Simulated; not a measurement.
# Si5Sn: from a guess to a relaxed structure

Aim: relax a trial structure of Si5Sn and see where it ends.

Computed with an electronic-structure code (DFT PBE, scalar-relativistic, plane waves, PAW, unless a step's input says otherwise).

## 1. The starting structure

It takes space group P-3m1 (No. 164, trigonal). The conventional cell has a = 2.905 Å, b = 2.905 Å, c = 14.233 Å, α = 90.00°, β = 90.00°, γ = 120.00°. Si (site symmetry -3m) is surrounded by 12 Si at 2.91 Å. Si (site symmetry 3m) is surrounded by 12 Si at 2.91 Å. Around Si (site symmetry 3m) lie 9 Si at 2.91 Å and 3 Sn at 2.91 Å. Around Sn (site symmetry -3m) lie 6 Sn at 2.91 Å and 6 Si at 2.91 Å.

As a file:

```xyz
6
Lattice="2.9054 0.0000 0.0000 -1.4527 2.5161 0.0000 0.0000 0.0000 14.2334" Properties=species:S:1:pos:R:3 pbc="T T T"
Si    0.0000    0.0000    0.0000
Si    0.0000    1.6774   11.8612
Si    1.4527    0.8387    9.4890
Si    0.0000    1.6774    4.7445
Si    1.4527    0.8387    2.3722
Sn    0.0000    0.0000    7.1167
```


## 2. The guess as it stands, on a coarse mesh

File input.yaml:

```yaml
crystal:
  lattice:
    - [2.90538918, 0.0, 0.0]
    - [-1.45269459, 2.51614084, 0.0]
    - [0.0, 0.0, 14.23344199]
  atoms:
    - { symbol: Si, position: [0.0, 0.0, 0.0] }
    - { symbol: Si, position: [0.33333333, 0.66666667, 0.83333333] }
    - { symbol: Si, position: [0.66666667, 0.33333333, 0.66666667] }
    - { symbol: Si, position: [0.33333333, 0.66666667, 0.33333333] }
    - { symbol: Si, position: [0.66666667, 0.33333333, 0.16666667] }
    - { symbol: Sn, position: [0.0, 0.0, 0.5] }
basis:
  ecutwfc: 420
kpoints:
  mp_grid: { grid: [6, 6, 2] }
hamiltonian:
  xc: pbe
scf:
  occupations: { method: gaussian, width: 0.1 }
  lower_state_search: "off"
output:
  forces: true
  stress: true
  eigenvalues: true
```

On the command line:

```sh
dft run input.yaml --threads 1 --pin off --max-ram 2560MiB --backend cpu --events-out ev --progress --plain --runs-dir out
```

The program printed, cut to the lines that bear on the results:

```text
Warning: RAYON_NUM_THREADS=1 ignored (pool sized by the plan → 1); use --threads N
[...]
Pseudopotentials: kind: paw
Pseudopotential: Si, paw, valence charge 4, recommended cutoff 420 eV (normal), Si.paw
Pseudopotential: Sn, paw, valence charge 14, recommended cutoff 420 eV (normal), Sn.paw
Functional definition: PBE
[...]
Crystal: 6 atoms, lattice volume = 104.052 Å³
Basis set: ecut = 420 eV, 2027 PW (Γ), exchange–correlation on 40×40×192 points (8 copies of the dense FFT grid, shifted against one another)
Bands: 23, of which v1, the nominal top of the filled ones, is band 17 counted from 1 (16 counted from 0)
Symmetry: 12 space group operations
Space group: P-3m1 (ITA 164), of the structure as read, at distance tolerance 4.7e-5 Å
k-points: 14 of 72
[...]
SCF iter   1: F=—  HF=-9198.601151 eV  |F-HF|=—  |Δ(HF+E_count)|=         —  Δρ=4.57e-3  dr2=7.53e-1  ethr=1.77e-3  ⟨swp⟩=8.6  Hψ=4155  notcnv=0  defer=3
[...]
SCF iter   7: F=-9198.576992 eV  HF=-9198.576992 eV  |F-HF|=5.93e-9  |Δ(HF+E_count)|=   2.75e-9  Δρ=1.86e-6  dr2=9.32e-9  ethr=2.94e-10  ⟨swp⟩=10.0  Hψ=2009  notcnv=0
[...]
SCF converged after 7 iterations
Free energy (F): -9198.576992 eV
[...]
E sigma→0 (E₀):  -9198.560875 eV
Entropy (-TS):   -0.032234 eV (-5.372 meV/atom)
Fermi energy:    10.197648 eV
[...]
--- Forces (eV/Å), atoms counted from 1 ---
  atom   1  Si    -0.00000000     0.00000000     0.00000000
  atom   2  Si    -0.00000000    -0.00000000    -0.08627135
  atom   3  Si     0.00000000    -0.00000000     1.51682661
  atom   4  Si    -0.00000000     0.00000000    -1.51682661
  atom   5  Si     0.00000000     0.00000000     0.08627135
  atom   6  Sn     0.00000000     0.00000000     0.00000000
[...]
--- Stress (GPa, compression-positive) ---
        1.790675       0.000000       0.000000
        0.000000       1.790675       0.000000
        0.000000       0.000000      -1.647182
  P = ⅓ Tr σ = 0.6447 GPa (6.447 kbar)
--- Band table (eV; the first three rows and the last of 14) ---
[...]
```

Wall time 4.2 s (1 thread of Intel Xeon Platinum 8259CL at 2.50GHz (Skylake/Cascade Lake), shared host); peak memory 0.42 GiB.

Read-out: pressure 0.6 GPa, largest force 1.52 eV/Å, gap on this mesh none (metal). A cheap, loose relaxation comes first.

## 3. A loose first relaxation

Changes to input.yaml since step 2:

```diff
@@ -25 +25,6 @@
   eigenvalues: true
+relax:
+  adjacent_minimum: "off"
+  f_tol: 0.04
+  max_steps: 70
+  cell: { stress_tol: 0.4 }
```

On the command line:

```sh
dft run input.yaml --threads 1 --pin off --max-ram 2560MiB --backend cpu --events-out ev --progress --plain --runs-dir out
```

The program printed:

```text
Warning: RAYON_NUM_THREADS=1 ignored (pool sized by the plan → 1); use --threads N
Engine: dft, x86_64-unknown-linux-gnu
[... 4 set-up lines as earlier in the session ...]
  parameter kappa = 0.804
  parameter beta = 0.06672455060314922
  exchange = pbe_x(kappa = kappa, mu = beta*pi^2/3)
  correlation = pbe_c(beta = beta)
Crystal: 6 atoms, lattice volume = 104.052 Å³
Basis set: ecut = 420 eV, 2027 PW (Γ), exchange–correlation on 40×40×192 points (8 copies of the dense FFT grid, shifted against one another)
Bands: 23, of which v1, the nominal top of the filled ones, is band 17 counted from 1 (16 counted from 0)
[... 2 set-up lines as earlier in the session ...]
k-points: 14 of 72
Non-local potential: Si, projectors of the file, l = 0: 2, l = 1: 2, l = 2: 2
Non-local potential: Sn, projectors of the file, l = 0: 2, l = 1: 2, l = 2: 2, l = 3: 2
PAW form: soft (Blöchl's): semilocal exchange-correlation on the pseudo side does not see the compensation charge
PAW one-centre angular grid: Si, 110 points (default); XC on 64 Gauss nodes
PAW one-centre angular grid: Sn, 590 points (default); XC on 64 Gauss nodes
Initial density: superposition of atomic densities (neutral atoms: chi_scale 0, normalization atom), corrected by the library's trained network
Initial wavefunctions: pseudopotential atomic-orbital guess
Functional: x = pbe(κ = 0.804, μ = 0.2195149727645171), c = pbe(β = 0.06672455060314922)
SCF iter   1: F=—  HF=-9198.601151 eV  |F-HF|=—  |Δ(HF+E_count)|=         —  Δρ=4.57e-3  dr2=7.53e-1  ethr=1.77e-3  ⟨swp⟩=8.6  Hψ=4155  notcnv=0  defer=3
automatic band count: the SCF goes on with 29 bands, as 23 were too few: the levels above may hold too much charge
preconditioner: auto → Kerker (q_TF=auto, 2.264 Å⁻¹)  [metal: Δε(μ)=0.026 eV  Ē_g=9.062 eV  σ=0.100 eV  W_gap=0.15  n_scr=10 (ndim 8)  ℏωp=17.8 eV  f_vac=0.000  D(μ)=7.60/eV (n_scr^D=82)]
SCF iter   2: F=—  HF=-9198.581296 eV  |F-HF|=—  |Δ(HF+E_count)|=   1.99e-2  Δρ=1.90e-3  dr2=1.02e-1  ethr=1.77e-3  ⟨swp⟩=1.0  Hψ=518  notcnv=0  defer=4
SCF iter   3: F=—  HF=-9198.577239 eV  |F-HF|=—  |Δ(HF+E_count)|=   4.06e-3  Δρ=5.85e-4  dr2=3.81e-3  ethr=3.00e-4  ⟨swp⟩=1.0  Hψ=329  notcnv=0  defer=5
SCF iter   4: F=—  HF=-9198.576950 eV  |F-HF|=—  |Δ(HF+E_count)|=   2.89e-4  Δρ=1.67e-4  dr2=3.79e-5  ethr=1.12e-5  ⟨swp⟩=1.0  Hψ=329  notcnv=0  defer=5
SCF iter   5: F=—  HF=-9198.576992 eV  |F-HF|=—  |Δ(HF+E_count)|=   4.23e-5  Δρ=4.46e-5  dr2=7.04e-6  ethr=1.11e-7  ⟨swp⟩=2.1  Hψ=593  notcnv=0  defer=5
SCF iter   6: F=—  HF=-9198.576992 eV  |F-HF|=—  |Δ(HF+E_count)|=   5.03e-7  Δρ=8.16e-6  dr2=1.50e-7  ethr=2.07e-8  ⟨swp⟩=1.0  Hψ=329  notcnv=0  defer=5
SCF iter   7: F=-9198.576992 eV  HF=-9198.576992 eV  |F-HF|=5.99e-9  |Δ(HF+E_count)|=   2.57e-9  Δρ=1.86e-6  dr2=9.37e-9  ethr=2.94e-10  ⟨swp⟩=10.1  Hψ=2011  notcnv=0
SCF 1 converged in 7 iterations: F = -9198.576992 eV  dr2 = 9.37e-9
relax step   1: F+E_penalty+E_count = -9198.57699191 eV  Δ(F+E_penalty+E_count) = +0.000e0 eV  max|allowed force component| = 1.517e0 eV/Å  Δτ_max = 0.0000 Å  P = +0.645 GPa  Ω = 104.052 Å³  (7 SCF iters, dr2 threshold 1.00e-7 eV, accepted)
Crystal: 6 atoms, lattice volume = 104.694 Å³
Basis set: ecut = 420 eV, 2015 PW (Γ), exchange–correlation on 40×40×192 points (8 copies of the dense FFT grid, shifted against one another)
Bands: 29, of which v1, the nominal top of the filled ones, is band 17 counted from 1 (16 counted from 0)
Initial density: handed on by an earlier stage of this run
Initial wavefunctions: those handed on with the density
iter 1 solved again at ethr=2.89e-3 eV; its pass at ethr=3.10e-3 eV (dr2=9.84e-1 eV) is discarded
SCF iter   1: F=—  HF=-9199.236810 eV  |F-HF|=—  |Δ(HF+E_count)|=         —  Δρ=8.35e-3  dr2=9.20e-1  ethr=2.89e-3  ⟨swp⟩=1.1  Hψ=2586  notcnv=0
preconditioner: auto → Kerker (q_TF=auto, 2.262 Å⁻¹)  [metal: Δε(μ)=0.038 eV  Ē_g=9.074 eV  σ=0.100 eV  W_gap=0.21  n_scr=10 (ndim 8)  ℏωp=17.8 eV  f_vac=0.000  D(μ)=4.88/eV (n_scr^D=54)]
SCF iter   2: F=—  HF=-9199.183584 eV  |F-HF|=—  |Δ(HF+E_count)|=   5.32e-2  Δρ=4.75e-3  dr2=2.96e-1  ethr=2.71e-3  ⟨swp⟩=1.0  Hψ=406  notcnv=0
SCF iter   3: F=—  HF=-9199.161215 eV  |F-HF|=—  |Δ(HF+E_count)|=   2.24e-2  Δρ=9.19e-4  dr2=1.75e-3  ethr=8.71e-4  ⟨swp⟩=2.7  Hψ=494  notcnv=0
SCF iter   4: F=—  HF=-9199.161131 eV  |F-HF|=—  |Δ(HF+E_count)|=   8.38e-5  Δρ=2.32e-4  dr2=3.57e-4  ethr=5.14e-6  ⟨swp⟩=2.0  Hψ=488  notcnv=0
SCF iter   5: F=—  HF=-9199.161140 eV  |F-HF|=—  |Δ(HF+E_count)|=   9.19e-6  Δρ=6.29e-5  dr2=9.03e-6  ethr=1.05e-6  ⟨swp⟩=1.0  Hψ=399  notcnv=0
SCF iter   6: F=—  HF=-9199.161140 eV  |F-HF|=—  |Δ(HF+E_count)|=   3.55e-7  Δρ=1.45e-5  dr2=8.73e-7  ethr=1.76e-9  ⟨swp⟩=8.3  Hψ=2021  notcnv=0
SCF iter   7: F=-9199.161139 eV  HF=-9199.161140 eV  |F-HF|=5.78e-8  |Δ(HF+E_count)|=   6.03e-9  Δρ=5.80e-6  dr2=6.34e-8  ethr=1.76e-9  ⟨swp⟩=4.1  Hψ=1090  notcnv=0
SCF 2 converged in 7 iterations: F = -9199.161139 eV  dr2 = 6.34e-8
relax step   2: F+E_penalty+E_count = -9199.16113949 eV  Δ(F+E_penalty+E_count) = -5.841e-1 eV  max|allowed force component| = 1.360e0 eV/Å  Δτ_max = 0.1949 Å  P = -0.025 GPa  Ω = 104.694 Å³  energy of the carried Pulay correction = -1.381e-4 eV  (7 SCF iters, dr2 threshold 6.00e-7 eV, accepted)
Crystal: 6 atoms, lattice volume = 105.286 Å³
iter 1 solved again at ethr=6.32e-4 eV; its pass at ethr=3.10e-3 eV (dr2=2.15e-1 eV) is discarded
SCF iter   1: F=—  HF=-9199.761375 eV  |F-HF|=—  |Δ(HF+E_count)|=         —  Δρ=6.62e-3  dr2=2.18e-1  ethr=6.32e-4  ⟨swp⟩=1.5  Hψ=2503  notcnv=0
preconditioner: auto → none  [insulator: Δε(μ)=0.150 eV  Ē_g=9.132 eV  σ=0.100 eV  W_gap=0.63  n_scr=10 (ndim 8)  ℏωp=17.7 eV  f_vac=0.000  D(μ)=2.45/eV (n_scr^D=8)  ε∞_Penn≈4.8]
SCF iter   2: F=—  HF=-9199.727112 eV  |F-HF|=—  |Δ(HF+E_count)|=   3.43e-2  Δρ=3.11e-3  dr2=3.25e-2  ethr=6.32e-4  ⟨swp⟩=3.0  Hψ=712  notcnv=0
SCF iter   3: F=—  HF=-9199.721982 eV  |F-HF|=—  |Δ(HF+E_count)|=   5.13e-3  Δρ=1.47e-3  dr2=2.32e-3  ethr=9.57e-5  ⟨swp⟩=1.1  Hψ=485  notcnv=0
SCF iter   4: F=—  HF=-9199.721931 eV  |F-HF|=—  |Δ(HF+E_count)|=   5.13e-5  Δρ=4.21e-4  dr2=3.00e-3  ethr=6.82e-6  ⟨swp⟩=1.4  Hψ=377  notcnv=0
SCF iter   5: F=—  HF=-9199.721802 eV  |F-HF|=—  |Δ(HF+E_count)|=   1.29e-4  Δρ=9.37e-5  dr2=1.35e-5  ethr=6.82e-6  ⟨swp⟩=1.1  Hψ=369  notcnv=0
SCF iter   6: F=—  HF=-9199.721816 eV  |F-HF|=—  |Δ(HF+E_count)|=   1.49e-5  Δρ=3.32e-5  dr2=6.67e-7  ethr=3.99e-8  ⟨swp⟩=2.4  Hψ=540  notcnv=0
SCF iter   7: F=-9199.721817 eV  HF=-9199.721817 eV  |F-HF|=3.16e-8  |Δ(HF+E_count)|=   2.52e-7  Δρ=4.78e-6  dr2=4.45e-8  ethr=1.76e-9  ⟨swp⟩=8.9  Hψ=1920  notcnv=0
the search or the solves at the SCF's close seem to have found levels that the self-consistency loop had missed (the run counts 1). By its estimate they hold under 1e-12 electrons; where the run keeps them, the occupations were computed again with them
SCF 3 converged in 7 iterations: F = -9199.721817 eV  dr2 = 4.45e-8
relax step   3: F+E_penalty+E_count = -9199.72181670 eV  Δ(F+E_penalty+E_count) = -5.607e-1 eV  max|allowed force component| = 7.298e-1 eV/Å  Δτ_max = 0.1920 Å  P = +0.077 GPa  Ω = 105.286 Å³  energy of the carried Pulay correction = -2.644e-4 eV  (7 SCF iters, dr2 threshold 6.00e-7 eV, accepted)
[... from here on, the SCF cycles and remarks between the steps are left out ...]
relax step   4: F+E_penalty+E_count = -9199.94806555 eV  Δ(F+E_penalty+E_count) = -2.262e-1 eV  max|allowed force component| = 5.380e-1 eV/Å  Δτ_max = 0.1922 Å  P = +1.386 GPa  Ω = 105.385 Å³  energy of the carried Pulay correction = -2.856e-4 eV  (7 SCF iters, dr2 threshold 6.00e-7 eV, accepted)
relax step   5: F+E_penalty+E_count = -9200.18670160 eV  Δ(F+E_penalty+E_count) = -2.386e-1 eV  max|allowed force component| = 2.593e-1 eV/Å  Δτ_max = 0.1933 Å  P = +0.352 GPa  Ω = 106.009 Å³  energy of the carried Pulay correction = -4.180e-4 eV  (7 SCF iters, dr2 threshold 6.00e-7 eV, accepted)
relax step   6: F+E_penalty+E_count = -9200.20893791 eV  Δ(F+E_penalty+E_count) = -2.224e-2 eV  max|allowed force component| = 3.595e-1 eV/Å  Δτ_max = 0.1513 Å  P = +1.828 GPa  Ω = 105.417 Å³  energy of the carried Pulay correction = -2.923e-4 eV  (9 SCF iters, dr2 threshold 6.00e-7 eV, accepted)
relax step   7: F+E_penalty+E_count = -9200.22655252 eV  Δ(F+E_penalty+E_count) = -1.761e-2 eV  max|allowed force component| = 1.471e-1 eV/Å  Δτ_max = 0.0243 Å  P = +1.564 GPa  Ω = 106.999 Å³  energy of the carried Pulay correction = -6.265e-4 eV  (6 SCF iters, dr2 threshold 6.00e-7 eV, accepted)
relax step   8: F+E_penalty+E_count = -9200.20997008 eV  Δ(F+E_penalty+E_count) = +1.658e-2 eV  max|allowed force component| = 3.462e-1 eV/Å  Δτ_max = 0.1165 Å  P = -1.520 GPa  Ω = 109.739 Å³  energy of the carried Pulay correction = -1.193e-3 eV  (6 SCF iters, dr2 threshold 6.00e-7 eV, rejected (line search))
relax step   9: F+E_penalty+E_count = -9200.24973021 eV  Δ(F+E_penalty+E_count) = -2.318e-2 eV  max|allowed force component| = 6.012e-2 eV/Å  Δτ_max = 0.0435 Å  P = -0.159 GPa  Ω = 108.468 Å³  energy of the carried Pulay correction = -9.321e-4 eV  (9 SCF iters, accepted)
relax step  10: F+E_penalty+E_count = -9200.25133396 eV  Δ(F+E_penalty+E_count) = -1.604e-3 eV  max|allowed force component| = 1.929e-2 eV/Å  Δτ_max = 0.0180 Å  P = -0.091 GPa  Ω = 108.722 Å³  energy of the carried Pulay correction = -9.847e-4 eV  (6 SCF iters, dr2 threshold 2.26e-7 eV, accepted)
Basis set: ecut = 420 eV, 2095 PW (Γ), exchange–correlation on 48×48×180 points (8 copies of the dense FFT grid, shifted against one another)
Initial wavefunctions: pseudopotential atomic-orbital guess (no wavefunctions were taken with the density)
iter 1 solved again at ethr=1.91e-6 eV; its pass at ethr=3.10e-3 eV (dr2=6.50e-4 eV) is discarded
SCF iter   1: F=—  HF=-9200.254811 eV  |F-HF|=—  |Δ(HF+E_count)|=         —  Δρ=9.92e-5  dr2=1.03e-6  ethr=1.91e-6  ⟨swp⟩=2.3  Hψ=3065  notcnv=0
eigensolver tolerance schedule: the retry pair's looser diagonalisation over-reported the residual by 627.08 of it (diagonalisation noise at 0.63 of the residual, at the tolerance the schedule requests for it); recorded, not acted on — ethr = c·dr2/N_el stays at c = 1.0e-1
preconditioner: auto → none  [metal: Δε(μ)=0.089 eV  Ē_g=9.151 eV  σ=0.100 eV  W_gap=0.45  n_scr=8 (ndim 8)  ℏωp=17.4 eV  f_vac=0.000  D(μ)=2.63/eV (n_scr^D=8)]
SCF iter   2: F=—  HF=-9200.254832 eV  |F-HF|=—  |Δ(HF+E_count)|=   2.06e-5  Δρ=5.02e-5  dr2=2.79e-7  ethr=3.04e-9  ⟨swp⟩=2.5  Hψ=655  notcnv=0
SCF iter   3: F=—  HF=-9200.254835 eV  |F-HF|=—  |Δ(HF+E_count)|=   3.42e-6  Δρ=7.63e-6  dr2=1.96e-7  ethr=8.20e-10  ⟨swp⟩=2.0  Hψ=578  notcnv=0
SCF iter   4: F=—  HF=-9200.254836 eV  |F-HF|=—  |Δ(HF+E_count)|=   3.16e-8  Δρ=2.17e-6  dr2=1.29e-8  ethr=5.75e-10  ⟨swp⟩=1.1  Hψ=408  notcnv=0
iter 5 did not close the SCF: its close was put off for the readings that it lacked (scf_convergence_deferred on its scf_iter line)
SCF iter   5: F=-9200.254836 eV  HF=-9200.254836 eV  |F-HF|=1.93e-10  |Δ(HF+E_count)|=   4.45e-9  Δρ=6.07e-7  dr2=2.16e-10  ethr=3.81e-11  ⟨swp⟩=1.0  Hψ=406  notcnv=0
SCF iter   6: F=-9200.254836 eV  HF=-9200.254836 eV  |F-HF|=1.46e-11  |Δ(HF+E_count)|=  2.91e-10  Δρ=2.30e-7  dr2=2.87e-11  ethr=1.00e-12  ⟨swp⟩=2.8  Hψ=1382  notcnv=0
SCF 11 converged in 6 iterations: F = -9200.254836 eV  dr2 = 2.87e-11
relax step  11: F+E_penalty+E_count = -9200.25483551 eV  Δ(F+E_penalty+E_count) = -3.502e-3 eV  max|allowed force component| = 1.964e-2 eV/Å  Δτ_max = 0.0000 Å  P = -0.068 GPa  Ω = 108.722 Å³  stress off target by 2.52e-1 GPa  SCF on the basis re-selected at this cell (its energy is not comparable with the rows above)  (6 SCF iters)
basis re-selected at this cell: Δ(F+E_penalty+E_count) = -3.502e-3 eV, ΔP = +0.023 GPa vs the last step (what re-selecting the basis moved, of the pressure what is left beyond the Pulay correction that the steps carried, after the strain that the cell walked since its last selection, with what the two solves' SCF thresholds leave and, on support functions, any second-order correction that the steps lacked; it is no measure of the basis error at this ecutwfc). The dense FFT grid was sized anew with the basis: this SCF ran on 24×24×90 points, the steps before it on 20×20×96, so part of this shift can come from that change (see relax.cell in the input reference). This SCF's stress stands 2.52e-1 GPa from its target on what of the cell is left free (relax.cell.stress_tol is 4.00e-1 GPa) and its largest allowed force component is 1.96e-2 eV/Å (relax.f_tol is 4.00e-2 eV/Å): within both
SCF converged after 6 iterations
Free energy (F): -9200.254836 eV
Harris-Foulkes:  -9200.254836 eV  (|F-HF|=1.46e-11)
Internal energy: -9200.241673 eV  (E = F + TS)
E sigma→0 (E₀):  -9200.248254 eV
Entropy (-TS):   -0.013162 eV (-2.194 meV/atom)
Fermi energy:    9.392771 eV
--- Per-component energies (eV) ---
  E_band       = -20.762994
  E_kinetic    = 385.322269
  E_local      = -1692.889513  (includes V_loc(G=0)·N_el)
  E_nonlocal   = 95.454510
  E_hartree    = 942.602292
  E_xc         = -660.230440
  E_vxc        = -331.717354  (∫ρ·V_xc dr)
  E_paw        = -6695.516519  (= ΣΔE_a)
  E_vpaw       = -362.137584  (= ΣTr[D̂ρ^β])
  E_aug_tail   = 0.000036  (compensation charges beyond the density's cutoff)
  E_ewald      = -1574.984308
  E_smearing   = -0.013162  (= −TS)
  E_closure    = -0.000000  (closes the sum)
  Σ components = -9200.254836   (vs F -9200.254836, Δ=0.00e0)
--- Forces (eV/Å), atoms counted from 1 ---
  atom   1  Si     0.00000000     0.00000000     0.00000000
  atom   2  Si     0.00000000     0.00000000    -0.01289663
  atom   3  Si     0.00000000     0.00000000     0.01963866
  atom   4  Si     0.00000000    -0.00000000    -0.01963866
  atom   5  Si     0.00000000    -0.00000000     0.01289663
  atom   6  Sn     0.00000000     0.00000000     0.00000000
  max |Σ_I F_I| component: 2.78e-17 eV/Å
--- Stress (GPa, compression-positive) ---
       -0.228097      -0.000000       0.000000
        0.000000      -0.228097      -0.000000
        0.000000      -0.000000       0.252135
  P = ⅓ Tr σ = -0.0680 GPa (-0.680 kbar)
--- Band table (eV; the first three rows and the last of 14) ---
  k-point 0: bands = ["-12.3402", "-12.2691", "-12.2691", "-12.1284", "-12.1284", "-4.1239", "-3.0038", "-1.8367", "-0.4287", "0.9710", "4.8906", "4.9971", "10.4567", "11.3399", "12.9035", "12.9035", "13.1728", "13.1728", "13.8929", "13.8929", "15.1036", "15.1036", "16.6454", "16.6454", "17.0666", "17.3920", "17.3920", "17.4126", "17.6886"]
  k-point 1: bands = ["-12.3402", "-12.2691", "-12.2691", "-12.1284", "-12.1284", "-4.1153", "-3.0754", "-1.2619", "-1.2491", "1.7252", "3.2968", "7.0414", "8.3654", "12.9034", "12.9034", "13.1725", "13.1725", "13.6447", "13.8971", "13.8971", "15.0744", "15.0780", "15.0780", "16.7745", "16.7745", "17.3773", "17.3773", "17.4300", "17.5350"]
  k-point 2: bands = ["-12.3206", "-12.2586", "-12.2027", "-12.1650", "-12.1366", "-3.5837", "-2.4683", "-1.2737", "0.1227", "1.4980", "5.3891", "5.5147", "8.9917", "9.9526", "10.8874", "11.0790", "11.3763", "11.7420", "12.0523", "12.8425", "13.4988", "14.1038", "14.7933", "15.3174", "15.3386", "16.4368", "16.5657", "17.0256", "17.6187"]
  k-point 13: bands = ["-12.2276", "-12.2276", "-12.1515", "-12.1515", "-12.1511", "2.0757", "2.0995", "2.0995", "2.8568", "2.8568", "4.1940", "4.9671", "5.0617", "5.0617", "6.0958", "6.4123", "6.4123", "8.2814", "8.4665", "8.4665", "9.8691", "9.8691", "10.1106", "13.1657", "13.1657", "14.1160", "14.4579", "15.6315", "15.6315"]
--- Relaxed structure (10 steps of the walk, 9 accepted, 1 SCFs on fresh bases) ---
  F+E_penalty+E_count = -9200.25483551 eV   max|allowed force component| = 1.964e-2 eV/Å   (the final SCF, on the basis selected at the relaxed cell)
  cell:  # Å, volume = 108.7224 Å³
    - [3.1286872126399077, 1.270226104973324e-33, -8.224882599945953e-18]
    - [-1.5643436063199538, 2.7095226066416864, 4.112441299972979e-18]
    - [-4.029353110924408e-17, 2.774463330437141e-33, 12.82520130225406]
  atoms:
    - { symbol: Si, position: [1.9087029076031275e-33, 1.3288717086124364e-34, 8.531361802977111e-19] }
    - { symbol: Si, position: [0.3333333333333333, 0.6666666666666666, 0.8605667893400832] }
    - { symbol: Si, position: [0.6666666666666666, 0.3333333333333333, 0.7209939063532671] }
    - { symbol: Si, position: [0.33333333333333326, 0.6666666666666666, 0.27900609364673284] }
    - { symbol: Si, position: [0.6666666666666666, 0.3333333333333333, 0.13943321065991698] }
    - { symbol: Sn, position: [2.311115933264683e-33, 2.1580876547865954e-34, 0.5] }
```

It took 44 s on 1 thread of Intel Xeon Platinum 8259CL at 2.50GHz (Skylake/Cascade Lake), shared host; peak memory 0.44 GiB.

The steps of the relaxation:

| step | E - E(step 1) (eV/cell) | largest force component (eV/Å) | pressure (GPa) | volume (Å³) |
| --- | --- | --- | --- | --- |
| 1 | 0.0000 | 1.5168 | 0.64 | 104.05 |
| 2 | -0.5841 | 1.3597 | -0.02 | 104.69 |
| 3 | -1.1448 | 0.7298 | 0.08 | 105.29 |
| 4 | -1.3711 | 0.5380 | 1.39 | 105.39 |
| 5 | -1.6097 | 0.2593 | 0.35 | 106.01 |
| 6 | -1.6319 | 0.3595 | 1.83 | 105.42 |
| 7 | -1.6496 | 0.1471 | 1.56 | 107.00 |
| 8 | -1.6330 | 0.3462 | -1.52 | 109.74 |
| 9 | -1.6727 | 0.0601 | -0.16 | 108.47 |
| 10 | -1.6743 | 0.0193 | -0.09 | 108.72 |
| 11 | -1.6778 | 0.0196 | -0.07 | 108.72 |

Step 1 is the start. Step 11 repeats the geometry before it on a plane-wave basis chosen anew for that cell, so its energy need not be comparable with the rows above. Step 8 was tried and not accepted.

|  | before | after | change |
| --- | --- | --- | --- |
| a (Å) | 2.905 | 3.129 | +7.7 % |
| b (Å) | 2.905 | 3.129 | +7.7 % |
| c (Å) | 14.233 | 12.825 | -9.9 % |
| volume (Å³/atom) | 17.34 | 18.12 | +4.5 % |
| shortest distance (Å) | 2.905 | 2.542 | -12.5 % |
| space group (0.01 Å) | P-3m1 | P-3m1 | same |

The run keeps the 12 symmetry operations of the start, so it could not have lowered the symmetry.

(Part 1 of 2 ends here.)
